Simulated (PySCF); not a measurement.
# C7H12: runs on many settings, part 2 of 2

PySCF 2.14.0. Atoms count from 0.

## (4) Nuclear shieldings: B3LYP/pcSseg-1

Job settings and geometry (Å):

```
{"job": {"kind": "nmr", "xc": "B3LYP", "basis": "pcSseg-1", "pop": true, "scf": {"aux": "def2-qzvpp-jkfit"}, "grid": 4}, "charge": 0, "multiplicity": 1}
C      2.507203    -0.204891    -0.181078
C      1.060777    -0.046262     0.216327
C      0.008269    -0.831014    -0.513484
C     -1.282604    -1.117022     0.222905
C     -1.709923     0.235842     0.811210
C     -1.108130     1.305334    -0.112425
C      0.115437     0.652773    -0.718679
H      3.077511     0.683705     0.086046
H      2.595145    -0.359450    -1.254195
H      2.952203    -1.059163     0.327116
H      0.921353     0.111056     1.278175
H      0.318317    -1.535001    -1.272563
H     -1.161748    -1.873032     1.000518
H     -2.028977    -1.479306    -0.487410
H     -1.308612     0.346117     1.818854
H     -2.793853     0.322925     0.878655
H     -1.810248     1.563301    -0.908346
H     -0.867798     2.218324     0.434712
H      0.505875     1.075013    -1.633801
```

Method: GIAO B3LYP/pcSseg-1 NMR shielding, non-relativistic, gas phase.

The program printed:

```text
final grid: 388752 points
cycle   1  E = -273.8519625262  dE =  9.040e-01  |g| = 4.750e-01  |ddm| = 3.817e+00
cycle   2  E = -273.8177071055  dE =  3.426e-02  |g| = 6.103e-01  |ddm| = 1.087e+00
cycle   3  E = -273.9157689111  dE = -9.806e-02  |g| = 5.163e-02  |ddm| = 6.934e-01
cycle   4  E = -273.9162212230  dE = -4.523e-04  |g| = 2.261e-02  |ddm| = 7.914e-02
cycle   5  E = -273.9163335107  dE = -1.123e-04  |g| = 6.094e-03  |ddm| = 2.447e-02
cycle   6  E = -273.9163422599  dE = -8.749e-06  |g| = 1.058e-03  |ddm| = 5.677e-03
cycle   7  E = -273.9163425185  dE = -2.586e-07  |g| = 2.461e-04  |ddm| = 1.195e-03
cycle   8  E = -273.9163425319  dE = -1.336e-08  |g| = 3.778e-05  |ddm| = 2.319e-04
cycle   9  E = -273.9163425322  dE = -2.896e-10  |g| = 1.448e-05  |ddm| = 6.502e-05
converged SCF energy = -273.9163425322

GIAO shielding tensors (ppm)
atom      isotropic    diamagn.    paramagn.     s11        s22        s33       span
  0 C      161.932     243.177     -81.245    145.876    154.114    185.807     39.932
  1 C      164.286     251.919     -87.634    146.105    152.403    194.349     48.243
  2 C      151.704     251.336     -99.632    120.227    133.231    201.653     81.426
  3 C      149.328     244.930     -95.602    124.890    156.338    166.756     41.865
  4 C      155.997     248.884     -92.887    127.958    166.837    173.197     45.239
  5 C      149.320     244.923     -95.604    124.865    156.306    166.787     41.922
  6 C      151.710     251.340     -99.629    120.252    133.198    201.681     81.429
  7 H       30.309      28.498       1.812     25.283     27.772     37.873     12.590
  8 H       31.690      29.971       1.719     27.146     29.742     38.180     11.034
  9 H       30.310      28.499       1.811     25.282     27.773     37.876     12.595
 10 H       31.552      33.884      -2.331     23.483     33.253     37.921     14.437
 11 H       30.936      33.516      -2.580     24.261     29.190     39.356     15.094
 12 H       30.001      29.981       0.020     25.592     27.537     36.874     11.282
 13 H       30.027      30.144      -0.116     24.765     27.598     37.718     12.953
 14 H       30.616      31.517      -0.901     27.207     27.219     37.422     10.215
 15 H       30.283      29.215       1.067     25.465     27.505     37.878     12.413
 16 H       30.026      30.140      -0.113     24.763     27.598     37.718     12.955
 17 H       30.002      29.980       0.023     25.594     27.538     36.875     11.282
 18 H       30.932      33.512      -2.580     24.257     29.187     39.353     15.096
```

Wall time 77 s (1 thread of Arm Neoverse N1, shared host); peak memory 0.94 GiB.

The references, computed at this level on geometries of the same kind, shield at (ppm): ¹H TMS 31.83, ¹³C TMS 181.9. Their shielding less the atom's gives the shift. The references are single molecules in the gas phase. Atoms listed in one row are averaged.

| atoms | environment | σ (ppm) | δ (ppm) |
| --- | --- | --- | --- |
| C3, C5 | sp3 CH2 in a ring | 149.3 | 32.6 |
| C2, C6 | three-membered-ring carbon | 151.7 | 30.2 |
| C4 | sp3 CH2 in a ring | 156.0 | 25.9 |
| C0 | methyl carbon | 161.9 | 20.0 |
| C1 | three-membered-ring carbon | 164.3 | 17.6 |
| H12, H17 | hydrogen on an sp3 CH2 in a ring | 30.00 | 1.83 |
| H13, H16 | hydrogen on an sp3 CH2 in a ring | 30.03 | 1.80 |
| H15 | hydrogen on an sp3 CH2 in a ring | 30.28 | 1.55 |
| H14 | hydrogen on an sp3 CH2 in a ring | 30.62 | 1.21 |
| H7, H8, H9 | hydrogen on a methyl carbon | 30.77 | 1.06 |
| H11, H18 | hydrogen on a three-membered-ring carbon | 30.93 | 0.89 |
| H10 | hydrogen on a three-membered-ring carbon | 31.55 | 0.28 |

Charges from the same density, by scheme (e):

| atoms | Mulliken | IAO | Hirshfeld | ESP fit |
| --- | --- | --- | --- | --- |
| C0 | -0.08 | -0.39 | -0.10 | -0.50 |
| C1 | -0.23 | -0.13 | -0.04 | 0.08 |
| C2, C6 | -0.18 | -0.14 | -0.04 | -0.10 |
| C3, C5 | -0.03 | -0.25 | -0.06 | -0.19 |
| C4 | -0.23 | -0.25 | -0.06 | 0.09 |

Mayer bond orders: C0–C1 1.07, C1–C2 0.91, C2–C3 1.04, C3–C4 1.03, C4–C5 1.03, C5–C6 1.04, C6–C1 0.91, C6–C2 0.93.

Ring of atoms C1, C2, C6: NICS(0) -45.6, NICS(1) -9.2, NICS(1)zz -23.4 ppm (means of both faces). The ring holds saturated atoms, so no π current runs round it: these values come from its σ bonds, any local π bonds and neighbouring rings, and say nothing of aromaticity.

In rings of three or four atoms NICS is ruled by the nearby σ bonds, so it says little on aromaticity.

Ring of atoms C2, C3, C4, C5, C6: NICS(0) -8.9, NICS(1) -5.3, NICS(1)zz -5.4 ppm (means of both faces; NICS(1) differs between them: -3.0 and -7.6). The ring holds saturated atoms, so no π current runs round it: these values come from its σ bonds, any local π bonds and neighbouring rings, and say nothing of aromaticity.

## (5) NMR shieldings: PBE/cc-pCVDZ

The job, as its differences from that of step 4:

```diff
@@ -1,2 +1,2 @@
-{"job": {"kind": "nmr", "xc": "B3LYP", "basis": "pcSseg-1", "pop": true, "scf": {"aux": "def2-qzvpp-jkfit"}, "grid": 4}, "charge": 0, "multiplicity": 1}
+{"job": {"kind": "nmr", "xc": "PBE", "basis": "cc-pCVDZ", "pop": true, "scf": {"max_cycle": 62}}, "charge": 2, "multiplicity": 1}
 C      2.507203    -0.204891    -0.181078
```

Level: PBE/cc-pCVDZ.

The program printed:

```text
KeyError: 'Element h (Z=1) not found in basis cc-pCVDZ version 0'
```

Run time: 0.04 s. Hardware: 1 thread of Arm Neoverse N1, shared host.

Diagnosis: The basis cc-pCVDZ has no functions for an element of the molecule, so the input was refused before any integral. Besides, the charge was set to +2 in this input. The remedy is to choose a basis that covers all elements, and undo the other change.

## (6) Shielding tensors: r2SCAN/MINI

The job, as its differences from that of step 5:

```diff
@@ -1,2 +1,2 @@
-{"job": {"kind": "nmr", "xc": "PBE", "basis": "cc-pCVDZ", "pop": true, "scf": {"max_cycle": 62}}, "charge": 2, "multiplicity": 1}
+{"job": {"kind": "nmr", "xc": "r2SCAN", "basis": "MINI", "pop": true, "scf": {"max_cycle": 2}}, "charge": 0, "multiplicity": 1}
 C      2.507203    -0.204891    -0.181078
```

With the program's defaults for keys left out, this is: GIAO r2SCAN/MINI NMR shielding, non-relativistic, gas phase.

The program printed:

```text
final grid: 142920 points
cycle   1  E = -271.5216606112  dE =  9.378e-01  |g| = 1.749e-01  |ddm| = 6.480e+00
cycle   2  E = -271.5235522939  dE = -1.892e-03  |g| = 1.615e-01  |ddm| = 6.267e-01
SCF not converged, last energy = -271.5235522939
```

It took 3.6 s on 1 thread of Arm Neoverse N1, shared host; peak memory 0.68 GiB.

Why it failed: The cap of 2 cycles ended the SCF at a gradient of 1.6e-01. The remedy is to raise the cap. Numbers printed on the way are no properties of the molecule.

## (7) Summary of results

What follows sums up all 2 parts.

```
                                                                quantity                                            value
                             largest coupling of the table (OLYP/6-31G*)  ¹J(C,H) C2–H11, 164.5 Hz (mean over like pairs)
¹³C shifts against TMS (B3LYP/pcSseg-1, means over atoms taken as alike)                 32.6, 30.2, 25.9, 20.0, 17.6 ppm
 ¹H shifts against TMS (B3LYP/pcSseg-1, means over atoms taken as alike)     1.83, 1.80, 1.55, 1.21, 1.06, 0.89, 0.28 ppm
                                           property runs in this session  5, of which 2 failed and 1 gave unsound results
```

**Reading.** Single values in the summary come from the first sound run of each kind (OLYP/6-31G*; B3LYP/pcSseg-1), which need not be the best level. In the run at OLYP/6-31G*, the largest coupling of the table is C2–H11 (mean over like pairs), 164.5 Hz, of which the Fermi-contact term gives 162.9 Hz. Couplings across rotatable bonds belong to this one conformer; where others are populated, the observed values are averages. At B3LYP/pcSseg-1: Shielding is most anisotropic at C2, C6 (span 81 ppm, paramagnetic term -100 ppm). Couplings from bases without tight functions are rough.
